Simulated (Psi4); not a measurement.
**GaH2OF (SMILES [OH][GaH][F]) at B3LYP/6-31G(d) (spherical functions)**

What is the vertical singlet–triplet gap of GaH2OF at B3LYP/6-31G* (spherical functions)? 

The results are computed with Psi4 1.11.

1 further run of the same task is left out (set aside as unsound or not needed).

### Step 1. The system as given

The species is GaH2OF (5 atoms), meant as a singlet with charge 0. SMILES: `[OH][GaH][F]`. Geometry: relaxed at PBE0-D4/def2-TZVP. This is one conformer, not always the lowest.

Bond lengths: O1–Ga2 1.771 Å, Ga2–F3 1.746 Å, O1–H4 0.959 Å, Ga2–H5 1.545 Å. Angles: O1–Ga2–F3 111.1°, O1–Ga2–H5 128.8°, F3–Ga2–H5 120.0°, Ga2–O1–H4 114.5°.

### Step 2. Energy and forces at B3LYP/6-31G(d) (spherical functions)

Input file calc.py:

```python
import psi4

psi4.set_memory(2200000000)
psi4.set_num_threads(1)
psi4.core.set_output_file('output.dat', False)

molecule = psi4.geometry("""
0 1
O
Ga 1 1.771341
F 2 1.746178 1 111.14217
H 1 0.959425 2 114.45664 3 -179.98694
H 2 1.54499 3 120.04423 1 -179.99747
symmetry c1
no_reorient
no_com
""")

options = {'puream': True, 'e_convergence': 1e-09, 'd_convergence': 1e-08, 'scf_type': 'pk', 'dft_radial_points': 99, 'dft_spherical_points': 590}
psi4.set_options(options)

energy_value, wavefunction = psi4.gradient('b3lyp/6-31G*', return_wfn=True)
print('gradient / Eh bohr^-1')
print(energy_value.np.round(6))
print(f'energy = {wavefunction.energy():.10f} Eh')
for k, v in sorted(psi4.core.scalar_variables().items()):
    print(f'{k:45s} {v:18.10f}')
```

On the command line:

```bash
$ python calc.py
```

output.dat:

```text
gradient() will perform analytic gradient computation.

   => Loading Basis Set <=

    Name: 6-31G*
    Role: ORBITAL
    Keyword: BASIS

         ---------------------------------------------------------
                                   SCF
                              RKS Reference
                        1 Threads,   2098 MiB Core
         ---------------------------------------------------------

  ==> Geometry <==

    Molecular point group: c1
    Full point group: C1

    Geometry (in Angstrom), charge = 0, multiplicity = 1:

       Center              X                  Y                   Z               Mass
    ------------   -----------------  -----------------  -----------------  -----------------
         O           -0.000002455711     0.272320262818    -1.605422690344    15.994914619570
         GA          -0.000002455711     0.272320262818     0.165918309656    68.925573500000
         F           -0.000002455711    -1.356319566932     0.795735674165    18.998403162730
         H            0.000196613507     1.145660678167    -2.002628946480     1.007825032230
         H            0.000056599804     1.476159798829     1.134300707342     1.007825032230

  Running in c1 symmetry.

  Rotational constants: A =      0.63821  B =      0.21381  C =      0.16016 [cm^-1]
  Rotational constants: A =  19133.16340  B =   6409.94365  C =   4801.39315 [MHz]
  Nuclear repulsion =  198.339106468421306

  Charge       = 0
  Multiplicity = 1
  Electrons    = 50
  Nalpha       = 25
  Nbeta        = 25

  ==> Algorithm <==

  SCF Algorithm Type is PK.
  DIIS enabled.
  MOM disabled.
  Fractional occupation disabled.
  Guess Type is SAD.
  Energy threshold   = 1.00e-09
  Density threshold  = 1.00e-08
  Integral threshold = 1.00e-12

  ==> Primary Basis <==

  Basis Set: 6-31G*
    Blend: 6-31G*
    Number of shells: 28
    Number of basis functions: 64
    Number of Cartesian functions: 69
    Spherical Harmonics?: true
    Max angular momentum: 2

  ==> DFT Potential <==

   => LibXC <=

    Version 7.1.2

   => Composite Functional: B3LYP <=

    B3LYP Hyb-GGA Exchange-Correlation Functional

    Deriv               =              1
    GGA                 =           TRUE
    Meta                =          FALSE

    Exchange Hybrid     =           TRUE
    MP2 Hybrid          =          FALSE

   => Exchange Functionals <=

    0.0800   Slater exchange
    0.7200         Becke 88

   => Exact (HF) Exchange <=

    0.2000               HF

   => Correlation Functionals <=

    0.1900   Vosko, Wilk & Nusair (VWN5_RPA)
    0.8100   Lee, Yang & Parr

   => LibXC Density Thresholds  <==

    XC_HYB_GGA_XC_B3LYP:  1.00E-15

   => Molecular Quadrature <=

    Radial Scheme          =       TREUTLER
    Pruning Scheme         =           NONE
    Nuclear Scheme         =       TREUTLER

    Blocking Scheme        =         OCTREE
    BS radius alpha        =              1
    Pruning alpha          =              1
    Radial Points          =             99
    Spherical Points       =            590
    Total Points           =         281536
    Total Blocks           =           2078
    Max Points             =            256
    Max Functions          =             63
    Weights Tolerance      =       1.00E-15

  ==> Integral Setup <==

  Using in-core PK algorithm.
   Calculation information:
      Number of atoms:                   5
      Number of AO shells:              28
      Number of primitives:             81
      Number of atomic orbitals:        69
      Number of basis functions:        64

      Integral cutoff                 1.00e-12
      Number of threads:                 1

  Performing in-core PK
  Using 4328480 doubles for integral storage.
  We computed 76944 shell quartets total.
  Whereas there are 82621 unique shell quartets.

  ==> DiskJK: Disk-Based J/K Matrices <==

    J tasked:                  Yes
    K tasked:                  Yes
    wK tasked:                  No
    Memory [MiB]:             1172
    Schwarz Cutoff:          1E-12

  Cached 100.0% of DFT collocation blocks in 0.391 [GiB].

  Minimum eigenvalue in the overlap matrix is 2.3014162349E-02.
  Reciprocal condition number of the overlap matrix is 6.1638267536E-03.
    Using symmetric orthogonalization.

  ==> Pre-Iterations <==

  SCF Guess: Superposition of Atomic Densities via on-the-fly atomic UHF (no occupation information).

   -------------------------
    Irrep   Nso     Nmo
   -------------------------
     A         64      64
   -------------------------
    Total      64      64
   -------------------------

  ==> Iterations <==

                        Total Energy        Delta E     RMS |[F,P]|

   @RKS iter SAD: -2097.30444053987867   -2.09730e+03   0.00000e+00
   @RKS iter   1: -2099.10700505658224   -1.80256e+00   4.61667e-02 ADIIS/DIIS
   @RKS iter   2: -2062.64675518208605    3.64602e+01   1.46798e-01 ADIIS
   @RKS iter   3: -2099.09803103765171   -3.64513e+01   5.14445e-02 ADIIS/DIIS
   @RKS iter   4: -2100.91192429897455   -1.81389e+00   4.10263e-03 ADIIS/DIIS
   @RKS iter   5: -2100.87837821476569    3.35461e-02   6.02769e-03 ADIIS/DIIS
   @RKS iter   6: -2100.93721720259100   -5.88390e-02   2.10792e-04 ADIIS/DIIS
   @RKS iter   7: -2100.93731341346484   -9.62109e-05   3.55213e-05 DIIS
   @RKS iter   8: -2100.93731526494093   -1.85148e-06   1.26453e-05 DIIS
   @RKS iter   9: -2100.93731548272444   -2.17784e-07   4.71930e-06 DIIS
   @RKS iter  10: -2100.93731551219298   -2.94685e-08   3.26545e-07 DIIS
   @RKS iter  11: -2100.93731551251221   -3.19233e-10   9.82818e-08 DIIS
   @RKS iter  12: -2100.93731551253131   -1.90994e-11   1.08117e-08 DIIS
   @RKS iter  13: -2100.93731551253268   -1.36424e-12   1.59026e-09 DIIS
  Energy and wave function converged.

  ==> Post-Iterations <==

   Electrons on quadrature grid:
      Ntotal   =   49.9999990025 ; deviation = -9.975e-07

    Orbital Energies [Eh]
    ---------------------

    Doubly Occupied:

       1A   -372.581793     2A    -45.974242     3A    -40.732103
       4A    -40.727535     5A    -40.726948     6A    -24.643698
       7A    -19.149622     8A     -5.550358     9A     -3.838843
      10A     -3.829233    11A     -3.828592    12A     -1.120608
      13A     -0.996357    14A     -0.868752    15A     -0.867433
      16A     -0.866514    17A     -0.860065    18A     -0.852555
      19A     -0.512371    20A     -0.444562    21A     -0.388811
      22A     -0.375605    23A     -0.368857    24A     -0.327130
      25A     -0.321394

    Virtual:

      26A     -0.039210    27A     -0.025958    28A      0.017378
      29A      0.066722    30A      0.117968    31A      0.132916
      32A      0.150693    33A      0.224853    34A      0.250822
      35A      0.421475    36A      0.465900    37A      0.528966
      38A      0.562191    39A      0.684903    40A      0.880868
      41A      0.958278    42A      0.968633    43A      1.079855
      44A      1.171233    45A      1.311395    46A      1.352918
      47A      1.386001    48A      1.525175    49A      1.747257
      50A      1.769216    51A      1.806870    52A      1.845519
      53A      1.876094    54A      1.936927    55A      1.974223
      56A      2.101546    57A      2.194813    58A      2.240022
      59A      2.448579    60A      2.808096    61A      2.828224
      62A      2.954812    63A      3.067456    64A      3.185443

    Final Occupation by Irrep:
              A
    DOCC [    25 ]
    NA   [    25 ]
    NB   [    25 ]

  @RKS Final Energy: -2100.93731551253268

   => Energetics <=

    Nuclear Repulsion Energy =            198.3391064684213063
    One-Electron Energy =               -3323.0641316357459800
    Two-Electron Energy =                1100.2550277091966109
    DFT Exchange-Correlation Energy =     -76.4673180544049842
    Empirical Dispersion Energy =           0.0000000000000000
    VV10 Nonlocal Energy =                  0.0000000000000000
    Total Energy =                      -2100.9373155125326775

Computation Completed

Properties will be evaluated at   0.000000,   0.000000,   0.000000 [a0]

Properties computed using the SCF density matrix

 Multipole Moments:

 ------------------------------------------------------------------------------------
     Multipole            Electronic (a.u.)      Nuclear  (a.u.)        Total (a.u.)
 ------------------------------------------------------------------------------------

 L = 1.  Multiply by 2.5417464519 to convert [e a0] to [Debye]
 Dipole X            :         -0.0001589            0.0002558            0.0000969
 Dipole Y            :         -0.6284923            1.9566879            1.3281955
 Dipole Z            :          2.6154897           -2.6581286           -0.0426389
 Magnitude           :                                                    1.3288798

 ------------------------------------------------------------------------------------

	total time  =          7 seconds =       0.12 minutes

         ------------------------------------------------------------
                                   SCF GRAD
         ------------------------------------------------------------

  ==> Geometry <==

    Molecular point group: c1
    Full point group: C1

    Geometry (in Angstrom), charge = 0, multiplicity = 1:

       Center              X                  Y                   Z               Mass
    ------------   -----------------  -----------------  -----------------  -----------------
         O           -0.000002455711     0.272320262818    -1.605422690344    15.994914619570
         GA          -0.000002455711     0.272320262818     0.165918309656    68.925573500000
         F           -0.000002455711    -1.356319566932     0.795735674165    18.998403162730
         H            0.000196613507     1.145660678167    -2.002628946480     1.007825032230
         H            0.000056599804     1.476159798829     1.134300707342     1.007825032230

  Nuclear repulsion =  198.339106468421306

  ==> Basis Set <==

  Basis Set: 6-31G*
    Blend: 6-31G*
    Number of shells: 28
    Number of basis functions: 64
    Number of Cartesian functions: 69
    Spherical Harmonics?: true
    Max angular momentum: 2

  ==> DirectJKGrad: Integral-Direct SCF Gradients <==

    Gradient:                    1
    J tasked:                  Yes
    K tasked:                  Yes
    wK tasked:                  No
    Integrals threads:           1
    Schwarz Cutoff:          1E-12

  ==> DFT Potential <==

   => LibXC <=

    Version 7.1.2

   => Composite Functional: B3LYP <=

    B3LYP Hyb-GGA Exchange-Correlation Functional

    Deriv               =              1
    GGA                 =           TRUE
    Meta                =          FALSE

    Exchange Hybrid     =           TRUE
    MP2 Hybrid          =          FALSE

   => Exchange Functionals <=

    0.0800   Slater exchange
    0.7200         Becke 88

   => Exact (HF) Exchange <=

    0.2000               HF

   => Correlation Functionals <=

    0.1900   Vosko, Wilk & Nusair (VWN5_RPA)
    0.8100   Lee, Yang & Parr

   => LibXC Density Thresholds  <==

    XC_HYB_GGA_XC_B3LYP:  1.00E-15

   => Molecular Quadrature <=

    Radial Scheme          =       TREUTLER
    Pruning Scheme         =           NONE
    Nuclear Scheme         =       TREUTLER

    Blocking Scheme        =         OCTREE
    BS radius alpha        =              1
    Pruning alpha          =              1
    Radial Points          =             99
    Spherical Points       =            590
    Total Points           =         281536
    Total Blocks           =           2078
    Max Points             =            256
    Max Functions          =             63
    Weights Tolerance      =       1.00E-15

  -Total Gradient:
     Atom            X                  Y                   Z
    ------   -----------------  -----------------  -----------------
       1        0.000001048401     0.009821564800     0.006447772459
       2       -0.000002705799    -0.000301630394    -0.004915421602
       3        0.000001465042     0.002904438968    -0.001304282177
       4       -0.000000337548    -0.009177323734     0.002368651827
       5        0.000000541167    -0.003195363435    -0.002531702585

	total time  =          3 seconds =       0.05 minutes
```

Standard output:

```text
gradient / Eh bohr^-1
[[ 1.000e-06  9.822e-03  6.448e-03]
 [-3.000e-06 -3.020e-04 -4.915e-03]
 [ 1.000e-06  2.904e-03 -1.304e-03]
 [-0.000e+00 -9.177e-03  2.369e-03]
 [ 1.000e-06 -3.195e-03 -2.532e-03]]
energy = -2100.9373155125 Eh
CURRENT ENERGY                                  -2100.9373155125
CURRENT REFERENCE ENERGY                        -2100.9373155125
DD SOLVATION ENERGY                                 0.0000000000
DFT FUNCTIONAL TOTAL ENERGY                     -2100.9373155125
DFT TOTAL ENERGY                                -2100.9373155125
DFT VV10 ENERGY                                     0.0000000000
DFT XC ENERGY                                     -76.4673180544
GRID ELECTRONS ALPHA                               24.9999995013
GRID ELECTRONS BETA                                24.9999995013
GRID ELECTRONS TOTAL                               49.9999990025
NUCLEAR REPULSION ENERGY                          198.3391064684
ONE-ELECTRON ENERGY                             -3323.0641316357
PCM POLARIZATION ENERGY                             0.0000000000
PE ENERGY                                           0.0000000000
SCF ITERATION ENERGY                            -2100.9373155125
SCF ITERATIONS                                     13.0000000000
SCF TOTAL ENERGY                                -2100.9373155125
TWO-ELECTRON ENERGY                              1100.2550277092
XC GRID RADIAL POINTS                              99.0000000000
XC GRID SPHERICAL POINTS                          590.0000000000
XC GRID TOTAL POINTS                           281536.0000000000
```

It took 12 s on 1 thread of Intel Xeon at 2.60GHz (Ice Lake), shared host; peak memory 0.67 GiB.

(Continued in part 2 of 2.)
